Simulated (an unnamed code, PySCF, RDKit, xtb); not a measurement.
**Si2NH6OF: a search for the lowest isomer**

Task: start from the formula Si2NH6OF, draw up candidate structures, narrow them down in stages, and characterise the one that lies lowest at 298.15 K.

The funnel: GFN2-xTB relaxations, single points with a density functional, relaxations at PBE0-D3(BJ)/def2-SVP, harmonic vibrations, and a last energy at a higher level. All values are calculated.

10 further runs of the same task are left out: 10 set aside as unsound or not needed.

## (1) Drawing up candidates

A program enumerates the bonding patterns with one Lewis structure each (two rings at most, one unusual centre or charged pair), with their diastereomers. O–O, O–halogen and N–halogen bonds and N–N–N chains are not drawn. That gives 55 candidates.

c023 [NH3+][SiH-]O[SiH2]F; c076 F[SiH-][OH+]N[SiH3]; c107 N[Si-](F)[OH+][SiH3]; c115 N[Si-]([OH2+])[SiH2]F; c131 N[SiH-][OH+][SiH2]F; c137 F[SiH-][NH2+]O[SiH3]; c148 [OH2+][SiH-]N[SiH2]F; c169 [O-][NH2+][Si@H](F)[SiH3]; c177 O[NH2+][Si-](F)[SiH3]; c181 O[SiH2]N[SiH2]F; c201 O[N@H+]([SiH3])[SiH-]F; c239 O[NH2+][Si@H-](F)=[SiH2]; c275 O=[Si@H-](F)[NH2+][SiH3]; c278 O[SiH-][NH2+][SiH2]F; c295 F[SiH2]O[NH2+][SiH2-]; c321 [NH3+][Si@-](O)(F)=[SiH2]; c325 O[N@H+]([SiH2-])[SiH2]F; c336 O[SiH2][NH2+][SiH-]F; c394 F[SiH2]ON[SiH3]; c397 N[Si@H](F)[OH+][SiH2-]; c402 N[SiH2][Si-]([OH2+])F; c406 NO[SiH2][SiH2]F; c428 O[Si-](F)[NH2+][SiH3]; c459 N[Si@H](F)[SiH2]O; c482 N[Si@H](O)[SiH2]F; c485 [NH3+][Si@H-](F)=[SiH]O; c491 NO[Si@H](F)[SiH3]; c514 [NH3+][SiH-][Si@H](O)F; c538 N[Si@](O)(F)[SiH3]; c661 O[Si@H](F)N[SiH3]; c685 N[SiH2]O[SiH2]F; c688 [NH3+][Si@H-](=O)[SiH2]F; c731 F[SiH2]NO[SiH3]; c733 [OH2+][Si-](F)N[SiH3]; c735 ON([SiH3])[SiH2]F; c740 [NH3+][Si-](F)[SiH2]O; c806 [NH3+][Si-](O)[SiH2]F; c823 N[SiH2][OH+][SiH-]F; c826 [NH3+][Si-](F)O[SiH3]; c841 N[SiH2][Si@H](O)F; and 15 more.

Candidates are built by distance geometry, with a force field where one applies, in up to four conformers (letters a to d). 7 starts with atoms placed at random are added, to find patterns that the rules miss.

## (2) Search with GFN2-xTB

All 108 starts are relaxed the same way. One of them, c688a (enumerated, embedded by distance geometry and UFF), in full:

Input file start.xyz:

```xyz
11
c688a
F      1.112254    -1.726766     0.164032
N     -2.404115    -2.544436     1.161563
O     -1.962372    -2.702005    -1.502496
Si    -2.053342    -1.689370    -0.341950
Si    -0.132526    -0.602752    -0.148689
H     -1.609815    -3.205702     1.320179
H     -2.464967    -1.852783     1.953095
H     -3.329760    -3.041799     1.102443
H     -3.135211    -0.692046    -0.623528
H     -0.187055     0.357028     0.918098
H      0.215667     0.094665    -1.381774
```

On the command line:

```sh
$ xtb start.xyz --gfn 2 --opt
```

The log of the run, cut to the lines that bear on the results:

```text
* xtb version 6.7.1
[...]
          :  # basis functions                  38          :
[...]
          :  # electrons                        32          :
[...]
          :  Hamiltonian                  GFN2-xTB          :
[...]
          :  net charge                          0          :
          :  unpaired electrons                  0          :
[...]
   *** convergence criteria satisfied after 13 iterations ***
[...]
   *** GEOMETRY OPTIMIZATION CONVERGED AFTER 59 ITERATIONS ***
[...]
   *** convergence criteria satisfied after 3 iterations ***
[...]
         ::                     SUMMARY                     ::
         :::::::::::::::::::::::::::::::::::::::::::::::::::::
         :: total energy             -18.349639451872 Eh    ::
         :: gradient norm              0.000931356850 Eh/a0 ::
         :: HOMO-LUMO gap              4.246493538319 eV    ::
         ::.................................................::
         :: SCC energy               -18.484319621524 Eh    ::
         :: -> isotropic ES            0.070443483556 Eh    ::
         :: -> anisotropic ES          0.012094469094 Eh    ::
         :: -> anisotropic XC         -0.009084979753 Eh    ::
         :: -> dispersion             -0.006870724817 Eh    ::
         :: repulsion energy           0.134680169652 Eh    ::
         :: add. restraining           0.000000000000 Eh    ::
         :: total charge               0.000000000000 e     ::
         :::::::::::::::::::::::::::::::::::::::::::::::::::::
[...]
        16        2.0000           -0.3585916              -9.7578 (HOMO)
        17                         -0.2025358              -5.5113 (LUMO)
[...]
          | TOTAL ENERGY              -18.349639451872 Eh   |
          | GRADIENT NORM               0.000931356850 Eh/α |
          | HOMO-LUMO GAP               4.246493538319 eV   |
           -------------------------------------------------
[...]
```

## (3) Distinct minima at GFN2-xTB

108 of the 108 relaxations converged; 7 ended on a minimum already found. 101 distinct structures remain, the lowest 22 here:

```csv
label,start,SMILES after,spin,energy (kcal/mol),note
c685b,drawn,N[SiH2]O[SiH2]F,singlet,0.0,
c685a,drawn,N[SiH2]O[SiH2]F,singlet,0.4,
c842b,drawn,N[Si@H](F)O[SiH3],singlet,1.3,
c842a,drawn,N[Si@H](F)O[SiH3],singlet,2.4,
c870b,drawn,O[SiH2]N[SiH2]F,singlet,16.7,bonds changed
c181b,drawn,O[SiH2]N[SiH2]F,singlet,18.2,
c181a,drawn,O[SiH2]N[SiH2]F,singlet,18.3,
c661b,drawn,O[Si@H](F)N[SiH3],singlet,20.1,
c661a,drawn,O[Si@H](F)N[SiH3],singlet,20.5,
c884b,drawn,N[SiH2]F.O=[SiH2],singlet,30.3,fell apart
c275b,drawn,[O][SiH]([F])[NH2][SiH3] ‡,singlet,31.9,
c076b,drawn,[O][SiH]([F])[NH2][SiH3] ‡,singlet,32.0,bonds changed
c275a,drawn,[O][SiH]([F])[NH2][SiH3] ‡,singlet,32.3,
c482b,drawn,N[Si@H](O)[SiH2]F,singlet,45.8,
c841b,drawn,N[SiH2][Si@H](O)F,singlet,46.0,
c459b,drawn,N[Si@H](F)[SiH2]O,singlet,46.9,
c841a,drawn,N[SiH2][Si@H](O)F,singlet,48.1,
c459a,drawn,N[Si@H](F)[SiH2]O,singlet,49.1,
c826a,drawn,[F][Si][O][SiH3].[NH3] ‡,singlet,52.0,loosely bound
c538a,drawn,N[Si@](O)(F)[SiH3],singlet,52.1,
c023a,drawn,[NH3][SiH][O][SiH2][F] ‡,singlet,55.4,
c688a,drawn,[NH3][SiH]([O])[SiH2][F] ‡,singlet,55.7,
```

‡ marks the bonded skeleton alone, with all bonds drawn single: no Lewis structure was assigned that passes a check against the bond lengths.

## (4) Single points on the low minima

A choice of the minima (the low ones first, few conformers of a pattern, up to a cap) and the lowest that fell apart get a single point at r2SCAN-D4/def2-SVP on the tight-binding geometry, and one at HF/STO-3G for comparison. The lowest singlets are also tried as triplets at the same geometry (label ending in t). Within 25 kcal/mol but not screened, among others: c181a. The first, c685b:

Input file input.yaml:

```yaml
crystal:
  periodic: [false, false, false]
  atoms:
    - {symbol: F, position_ang: [0.714322, 1.751233, -0.280092]}
    - {symbol: N, position_ang: [-2.664373, 0.043964, -1.562887]}
    - {symbol: O, position_ang: [-0.112436, 0.809063, -2.543462]}
    - {symbol: Si, position_ang: [-1.578981, 0.164772, -2.885602]}
    - {symbol: Si, position_ang: [1.143141, 1.465861, -1.804635]}
    - {symbol: H, position_ang: [-2.468420, -0.603405, -0.816325]}
    - {symbol: H, position_ang: [-3.082689, 0.878296, -1.184058]}
    - {symbol: H, position_ang: [-1.283373, -1.190886, -3.329618]}
    - {symbol: H, position_ang: [-2.169606, 1.084367, -3.848223]}
    - {symbol: H, position_ang: [1.408774, 2.764971, -2.391734]}
    - {symbol: H, position_ang: [2.215259, 0.491605, -1.735440]}
basis:
  gaussian:
    orbitals: def2-SVP
hamiltonian:
  xc: r2scan
  dispersion: d4
scf:
  lower_state_search: "off"
```

On the command line:

```sh
$ dft run input.yaml --threads 2 --pin off --max-ram 4350MiB --events-out events.jsonl --progress --plain --runs-dir runs
```

The log of the run, cut to the lines that bear on the results:

```text
Warning: RAYON_NUM_THREADS=2 ignored (pool sized by the plan → 2); use --threads N
Functional definition: r2SCAN
  name "r2SCAN"
[...]
1203 factors; their error is unknown
[...]
mean field -22096.99198799 eV, -812.0494776795 hartree, gradient 2.4e-6 eV, S^2 0.000000; 0 other end points of the search recorded, 0 dependent functions left out
reference -22096.99199900 eV, -812.0494780841 hartree; 29, 29 occupied and 79, 79 virtual orbitals, 1203 factors
Total energy: -22097.04984395 eV, -812.0516038467 hartree
Checks for a lower state left out: stability, starts, cluster_reference, orbital_swaps, neighbouring_geometries, increment
```

Wall time 2.4 s (2 threads of Arm Neoverse V1, shared host).

Relative energies in kcal/mol, each column from its lowest structure that stays in one piece:

```csv
label,SMILES,spin,GFN2-xTB,HF/STO-3G,r2SCAN-D4/def2-SVP
c842a,N[Si@H](F)O[SiH3],singlet,2.4,0.0,0.0
c842b,N[Si@H](F)O[SiH3],singlet,1.3,0.1,0.5
c685b,N[SiH2]O[SiH2]F,singlet,0.0,2.8,1.8
c685a,N[SiH2]O[SiH2]F,singlet,0.4,3.0,2.0
c661b,O[Si@H](F)N[SiH3],singlet,20.1,1.7,9.8
c661a,O[Si@H](F)N[SiH3],singlet,20.5,1.9,10.4
c870b,O[SiH2]N[SiH2]F,singlet,16.7,8.3,16.2
c181b,O[SiH2]N[SiH2]F,singlet,18.2,7.4,17.0
c884b,N[SiH2]F.O=[SiH2],singlet,30.3,95.4,66.5
c842at,N[Si@H](F)O[SiH3],triplet,–,–,157.8
c685bt,N[SiH2]O[SiH2]F,triplet,–,–,158.4
```

## (5) Third filter: density-functional geometries

6 candidates are relaxed at PBE0-D3(BJ)/def2-SVP (chosen among the lowest in one piece). The first, c842a:

Input file input.yaml:

```yaml
crystal:
  periodic: [false, false, false]
  atoms:
    - {symbol: F, position_ang: [0.750382, 1.562501, -0.603807]}
    - {symbol: "N", position_ang: [-0.816332, 3.240255, -2.121444]}
    - {symbol: O, position_ang: [-1.513718, 0.735798, -1.561738]}
    - {symbol: Si, position_ang: [-0.762002, 2.012309, -0.940545]}
    - {symbol: Si, position_ang: [-1.959367, -0.810095, -1.748419]}
    - {symbol: H, position_ang: [-1.088823, 3.047742, -3.068889]}
    - {symbol: H, position_ang: [-0.232424, 4.053723, -2.053342]}
    - {symbol: H, position_ang: [-1.342010, 2.398044, 0.326450]}
    - {symbol: H, position_ang: [-2.833598, -1.144084, -0.625123]}
    - {symbol: H, position_ang: [-0.762058, -1.647094, -1.765218]}
    - {symbol: H, position_ang: [-2.661593, -0.816687, -3.030253]}
basis:
  gaussian:
    orbitals: def2-SVP
hamiltonian:
  xc: pbe0
  dispersion: d3bj
scf:
  lower_state_search: off
relax:
  f_tol: 0.003
```

On the command line:

```sh
$ dft run input.yaml --threads 2 --pin off --max-ram 4350MiB --events-out events.jsonl --progress --plain --runs-dir runs
```

The log of the run, cut to the lines that bear on the results:

```text
Warning: RAYON_NUM_THREADS=2 ignored (pool sized by the plan → 2); use --threads N
[...]
Functional definition: PBE0
  name "PBE0"
[...]
1099 factors; integrals over basis functions are off by at most 4.6e-4 eV
[...]
mean field -22088.22465945 eV, -811.7272842985 hartree, gradient 2.8e-6 eV, S^2 0.000000; 0 other end points of the search recorded, 0 dependent functions left out
[...]
Atom 7 at    -1.700295     2.661237     0.142645 Å, force    -0.000150     0.000128     0.000161 eV/Å
Atom 8 at    -2.054492    -1.340395    -0.387570 Å, force     0.000370     0.000011     0.001160 eV/Å
Atom 9 at    -0.743455    -1.398710    -2.437485 Å, force     0.000920     0.000124    -0.000252 eV/Å
Atom 10 at    -3.160943    -1.144506    -2.548279 Å, force    -0.000410     0.000226    -0.000783 eV/Å
Dipole moment:     0.023952     0.262243    -0.222055 e Å
Checks for a lower state left out: stability, starts, cluster_reference, orbital_swaps, neighbouring_geometries, increment
```

Run time: 85 s. Hardware: 2 threads of Arm Neoverse V1, shared host.

Energy change by step (eV): 0.0000, -0.1198, -0.1344, -0.1410, -0.1416, -0.1477, -0.1482, -0.1541, -0.1554, -0.1559, -0.1562, -0.1564, -0.1572, -0.1574, -0.1579, -0.1574, -0.1588, -0.1593, -0.1600, -0.1609, -0.1619, -0.1601, -0.1376, -0.1623, -0.1631, -0.1631, -0.1635, -0.1637, -0.1638, -0.1639.

After the run. Bond lengths: F1–Si4 1.630 Å, N2–Si4 1.697 Å, O3–Si4 1.644 Å, O3–Si5 1.663 Å, N2–H6 1.013 Å, N2–H7 1.012 Å, Si4–H8 1.479 Å, Si5–H9 1.493 Å, Si5–H10 1.492 Å, Si5–H11 1.489 Å. Some angles: F1–Si4–N2 114.1°, F1–Si4–O3 105.1°, N2–Si4–O3 108.3°, Si4–O3–Si5 140.7°, F1–Si4–H8 105.8°, N2–Si4–H8 110.3°, O3–Si4–H8 113.3°, Si4–N2–H6 121.6°, Si4–N2–H7 121.9°, O3–Si5–H9 110.6°.

## (6) The relaxed candidates

```csv
label,spin,r2SCAN-D4/def2-SVP (kcal/mol),"PBE0-D3(BJ)/def2-SVP, relaxed (kcal/mol)",time,note
c842a,singlet,0.0,0.0,85 s,
c842b,singlet,0.5,0.5,71 s,
c685a,singlet,2.0,1.6,84 s,same minimum as c685b
c685b,singlet,1.8,1.6,1.7 min,
c661b,singlet,9.8,9.8,2.1 min,
c661a,singlet,10.4,9.8,67 s,
```

c842a: Bond lengths: F1–Si4 1.630 Å, N2–Si4 1.697 Å, O3–Si4 1.644 Å, O3–Si5 1.663 Å, N2–H6 1.013 Å, N2–H7 1.012 Å, Si4–H8 1.479 Å, Si5–H9 1.493 Å, Si5–H10 1.492 Å, Si5–H11 1.489 Å. Some angles: F1–Si4–N2 114.1°, F1–Si4–O3 105.1°, N2–Si4–O3 108.3°, Si4–O3–Si5 140.7°, F1–Si4–H8 105.8°, N2–Si4–H8 110.3°, O3–Si4–H8 113.3°, Si4–N2–H6 121.6°, Si4–N2–H7 121.9°, O3–Si5–H9 110.6°.

c842b: Bond lengths: F1–Si4 1.619 Å, N2–Si4 1.709 Å, O3–Si4 1.644 Å, O3–Si5 1.668 Å, N2–H6 1.013 Å, N2–H7 1.013 Å, Si4–H8 1.479 Å, Si5–H9 1.494 Å, Si5–H10 1.492 Å, Si5–H11 1.489 Å. Some angles: F1–Si4–N2 104.9°, F1–Si4–O3 111.0°, N2–Si4–O3 109.1°, Si4–O3–Si5 135.4°, F1–Si4–H8 106.6°, N2–Si4–H8 118.7°, O3–Si4–H8 106.6°, Si4–N2–H6 120.7°, Si4–N2–H7 121.9°, O3–Si5–H9 110.0°.

c685a: Bond lengths: N2–Si4 1.715 Å, O3–Si4 1.680 Å, F1–Si5 1.626 Å, O3–Si5 1.639 Å, N2–H6 1.014 Å, N2–H7 1.013 Å, Si4–H8 1.486 Å, Si4–H9 1.486 Å, Si5–H10 1.482 Å, Si5–H11 1.487 Å. Some angles: N2–Si4–O3 113.6°, Si4–O3–Si5 134.9°, F1–Si5–O3 108.9°, N2–Si4–H8 108.3°, N2–Si4–H9 108.8°, O3–Si4–H8 106.7°, O3–Si4–H9 106.7°, Si4–N2–H6 121.3°, Si4–N2–H7 121.8°, F1–Si5–H10 108.1°.

c685b: Bond lengths: N2–Si4 1.715 Å, O3–Si4 1.680 Å, F1–Si5 1.626 Å, O3–Si5 1.639 Å, N2–H6 1.013 Å, N2–H7 1.014 Å, Si4–H8 1.486 Å, Si4–H9 1.486 Å, Si5–H10 1.482 Å, Si5–H11 1.487 Å. Some angles: N2–Si4–O3 113.7°, Si4–O3–Si5 135.0°, F1–Si5–O3 108.9°, N2–Si4–H8 108.3°, N2–Si4–H9 108.8°, O3–Si4–H8 106.7°, O3–Si4–H9 106.7°, Si4–N2–H6 121.8°, Si4–N2–H7 121.3°, F1–Si5–H10 108.1°.

## (7) Harmonic analysis of the finalists

The lowest few in one piece go on as finalists (c661b, c661a drop out). Harmonic vibrations at PBE0-D3(BJ)/def2-SVP test each finalist and give the zero-point energy and the thermal terms. The first, c842a:

Input file input.yaml:

```yaml
crystal:
  periodic: [false, false, false]
  atoms:
    - symbol: F
      position_ang: [0.330431, 1.321140, -0.342340]
    - symbol: "N"
      position_ang: [-0.589686, 3.244557, -2.144946]
    - symbol: O
      position_ang: [-1.808837, 0.860655, -1.744424]
    - symbol: Si
      position_ang: [-0.969865, 2.057720, -0.992857]
    - symbol: Si
      position_ang: [-1.937137, -0.797634, -1.773536]
    - symbol: H
      position_ang: [-0.309767, 2.999050, -3.086899]
    - symbol: H
      position_ang: [-0.277500, 4.169299, -1.876638]
    - symbol: H
      position_ang: [-1.700295, 2.661237, 0.142645]
    - symbol: H
      position_ang: [-2.054492, -1.340395, -0.387570]
    - symbol: H
      position_ang: [-0.743455, -1.398710, -2.437485]
    - symbol: H
      position_ang: [-3.160943, -1.144506, -2.548279]
basis:
  gaussian:
    orbitals: def2-SVP
hamiltonian:
  xc: pbe0
  dispersion: d3bj
scf:
  lower_state_search: "off"
phonons: {}
```

On the command line:

```sh
$ dft run input.yaml --threads 2 --pin off --max-ram 4350MiB --events-out events.jsonl --progress --plain --runs-dir runs
```

The log of the run, cut to the lines that bear on the results:

```text
Warning: RAYON_NUM_THREADS=2 ignored (pool sized by the plan → 2); use --threads N
[... 2 set-up lines as earlier in the session ...]
[...]
1107 factors; integrals over basis functions are off by at most 3.9e-4 eV
[...]
mean field -22088.38825697 eV, -811.7332963965 hartree, gradient 7.2e-6 eV, S^2 0.000000; 0 other end points of the search recorded, 0 dependent functions left out
[...]
Atom 10 at    -3.160943    -1.144506    -2.548279 Å, force    -0.000442     0.000256    -0.000778 eV/Å
Dipole moment:     0.023950     0.262244    -0.222057 e Å
Vibrations: 41.35 64.17 67.31 165.49 257.20 331.10 343.42 380.06 610.73 718.14 737.93 743.92 831.98 889.53 898.26 950.13 951.90 966.97 997.22 1108.42 1530.78 2241.51 2245.00 2261.47 2316.01 3630.14 3734.92 cm⁻¹, zero-point energy 1.860698 eV
Checks for a lower state left out: stability, starts, cluster_reference, orbital_swaps, neighbouring_geometries, increment
```

It took 2 min on 2 threads of Arm Neoverse V1, shared host.

## (8) Thermal terms of the finalists

At 298.15 K and 1 atm, ideal gas, rigid rotor and harmonic oscillator:

```csv
label,SMILES,spin,point group,lowest mode (cm⁻¹),zero-point (kcal/mol),G − E (kcal/mol)
c842a,N[Si@H](F)O[SiH3],singlet,C1,41,42.9,21.1
c842b,N[Si@H](F)O[SiH3],singlet,C1,55,43.0,21.6
c685b,N[SiH2]O[SiH2]F,singlet,C1,43,43.5,21.8
```

Chiral structures get −RT ln 2 for their mirror image.

## (9) The final energy

Single points at CCSD(T)/def2-SVP + MP2/def2-TZVPP - MP2/def2-SVP on the refined geometries decide the order.

c842a, CCSD(T)/def2-SVP:

Input file input.yaml:

```yaml
crystal:
  periodic: [false, false, false]
  atoms:
    - {symbol: F, position_ang: [0.330431, 1.321140, -0.342340]}
    - {symbol: "N", position_ang: [-0.589686, 3.244557, -2.144946]}
    - {symbol: O, position_ang: [-1.808837, 0.860655, -1.744424]}
    - {symbol: Si, position_ang: [-0.969865, 2.057720, -0.992857]}
    - {symbol: Si, position_ang: [-1.937137, -0.797634, -1.773536]}
    - {symbol: H, position_ang: [-0.309767, 2.999050, -3.086899]}
    - {symbol: H, position_ang: [-0.277500, 4.169299, -1.876638]}
    - {symbol: H, position_ang: [-1.700295, 2.661237, 0.142645]}
    - {symbol: H, position_ang: [-2.054492, -1.340395, -0.387570]}
    - {symbol: H, position_ang: [-0.743455, -1.398710, -2.437485]}
    - {symbol: H, position_ang: [-3.160943, -1.144506, -2.548279]}
basis:
  gaussian: {orbitals: def2-SVP}
correlation: {method: ccsd_t, frozen_orbitals: {O: 1, F: 1, Si: 5, "N": 1, H: 0}}
```

On the command line:

```sh
$ dft run input.yaml --threads 2 --pin off --max-ram 4350MiB --events-out events.jsonl --progress --plain --runs-dir runs
```

The log of the run, cut to the lines that bear on the results:

```text
Warning: RAYON_NUM_THREADS=2 ignored (pool sized by the plan → 2); use --threads N
Functional definition: HF
  name "HF"
[...]
1036 factors; integrals over basis functions are off by at most 1.1e-3 eV
[...]
mean field -22039.44976455 eV, -809.9348399715 hartree, gradient 1.4e-6 eV, S^2 0.000000; 0 other end points of the search recorded, 0 dependent functions left out
13 core orbitals not correlated: weight in the atoms' cores, before any rotation towards them, 1.000 or more for the frozen orbitals, at most 0.000 for the correlated occupied ones
reference -22039.44976455 eV, -809.9348399715 hartree; 16, 16 occupied and 79, 79 virtual orbitals, 1036 factors
second order -19.88166815 eV of doubles, -0.00000000 eV of singles
cycle   1  -20.48181798 eV  change   -6.0e-1 eV  update   1.0e-1
[...]
cycle   9  -21.11015526 eV  change   -3.9e-6 eV  update   1.1e-5
perturbative correction -0.42390671 eV, -0.0155782842 hartree
Total energy: -22060.98382652 eV, -810.7262021527 hartree
```

Wall time 9.9 s (2 threads of Arm Neoverse V1, shared host).

## (10) c842a at MP2/def2-TZVPP

Edit input.yaml of step 9 so:

```diff
@@ -4,3 +4,3 @@
     - {symbol: F, position_ang: [0.330431, 1.321140, -0.342340]}
-    - {symbol: "N", position_ang: [-0.589686, 3.244557, -2.144946]}
+    - {symbol: N, position_ang: [-0.589686, 3.244557, -2.144946]}
     - {symbol: O, position_ang: [-1.808837, 0.860655, -1.744424]}
@@ -15,3 +15,3 @@
 basis:
-  gaussian: {orbitals: def2-SVP}
-correlation: {method: ccsd_t, frozen_orbitals: {O: 1, F: 1, Si: 5, "N": 1, H: 0}}
+  gaussian: {orbitals: def2-TZVPP}
+correlation: {method: mp2, frozen_orbitals: {O: 1, F: 1, Si: 5, "N": 1, H: 0}}
```

On the command line:

```sh
$ dft run input.yaml --threads 2 --pin off --max-ram 4350MiB --events-out events.jsonl --progress --plain --runs-dir runs
```

The log of the run, cut to the lines that bear on the results:

```text
Warning: RAYON_NUM_THREADS=2 ignored (pool sized by the plan → 2); use --threads N
[... 2 set-up lines as earlier in the session ...]
[...]
1538 factors; integrals over basis functions are off by at most 1.2e-3 eV
[...]
mean field -22053.50400249 eV, -810.4513236897 hartree, gradient 3.0e-6 eV, S^2 0.000000; 0 other end points of the search recorded, 0 dependent functions left out
13 core orbitals not correlated: weight in the atoms' cores, before any rotation towards them, 1.000 or more for the frozen orbitals, at most 0.000 for the correlated occupied ones
reference -22053.50400249 eV, -810.4513236897 hartree; 16, 16 occupied and 232, 232 virtual orbitals, 1538 factors
second order -25.63496069 eV of doubles, -0.00000000 eV of singles
Total energy: -22079.13896318 eV, -811.3933911190 hartree
```

It took 6.6 s on 2 threads of Arm Neoverse V1, shared host.

## (11) c842b at CCSD(T)/def2-SVP

Input file input.yaml:

```yaml
basis:
  gaussian: {orbitals: def2-SVP}
crystal:
  periodic: [false, false, false]
  atoms:
    - symbol: F
      position_ang: [0.601870, -1.314542, -1.876286]
    - symbol: N
      position_ang: [-1.293103, -0.053189, -0.540879]
    - symbol: O
      position_ang: [-0.730933, 0.665569, -3.115171]
    - symbol: Si
      position_ang: [-0.842864, -0.615209, -2.090837]
    - symbol: Si
      position_ang: [-0.261317, 2.260374, -2.975274]
    - symbol: H
      position_ang: [-1.010167, -0.554093, 0.293177]
    - symbol: H
      position_ang: [-2.139765, 0.482378, -0.391038]
    - symbol: H
      position_ang: [-1.702200, -1.616493, -2.759549]
    - symbol: H
      position_ang: [-1.325133, 3.046765, -2.281288]
    - symbol: H
      position_ang: [1.013375, 2.376945, -2.208544]
    - symbol: H
      position_ang: [-0.071406, 2.799192, -4.350159]
correlation: {method: ccsd_t, frozen_orbitals: {O: 1, F: 1, Si: 5, "N": 1, H: 0}}
```

On the command line:

```sh
$ dft run input.yaml --threads 2 --pin off --max-ram 4350MiB --events-out events.jsonl --progress --plain --runs-dir runs
```

The log of the run, cut to the lines that bear on the results:

```text
Warning: RAYON_NUM_THREADS=2 ignored (pool sized by the plan → 2); use --threads N
[... 2 set-up lines as earlier in the session ...]
[...]
1036 factors; integrals over basis functions are off by at most 1.1e-3 eV
[...]
mean field -22039.40038938 eV, -809.9330254675 hartree, gradient 1.3e-6 eV, S^2 0.000000; 0 other end points of the search recorded, 0 dependent functions left out
13 core orbitals not correlated: weight in the atoms' cores, before any rotation towards them, 1.000 or more for the frozen orbitals, at most 0.000 for the correlated occupied ones
reference -22039.40038938 eV, -809.9330254675 hartree; 16, 16 occupied and 79, 79 virtual orbitals, 1036 factors
second order -19.90988305 eV of doubles, -0.00000000 eV of singles
cycle   1  -20.50390543 eV  change   -5.9e-1 eV  update   1.0e-1
[...]
cycle   9  -21.13460750 eV  change   -3.1e-6 eV  update   1.1e-5
perturbative correction -0.42813762 eV, -0.0157337673 hartree
Total energy: -22060.96313450 eV, -810.7254417349 hartree
```

Wall time 9.9 s (2 threads of Arm Neoverse V1, shared host).

(Continued in part 2 of 2.)
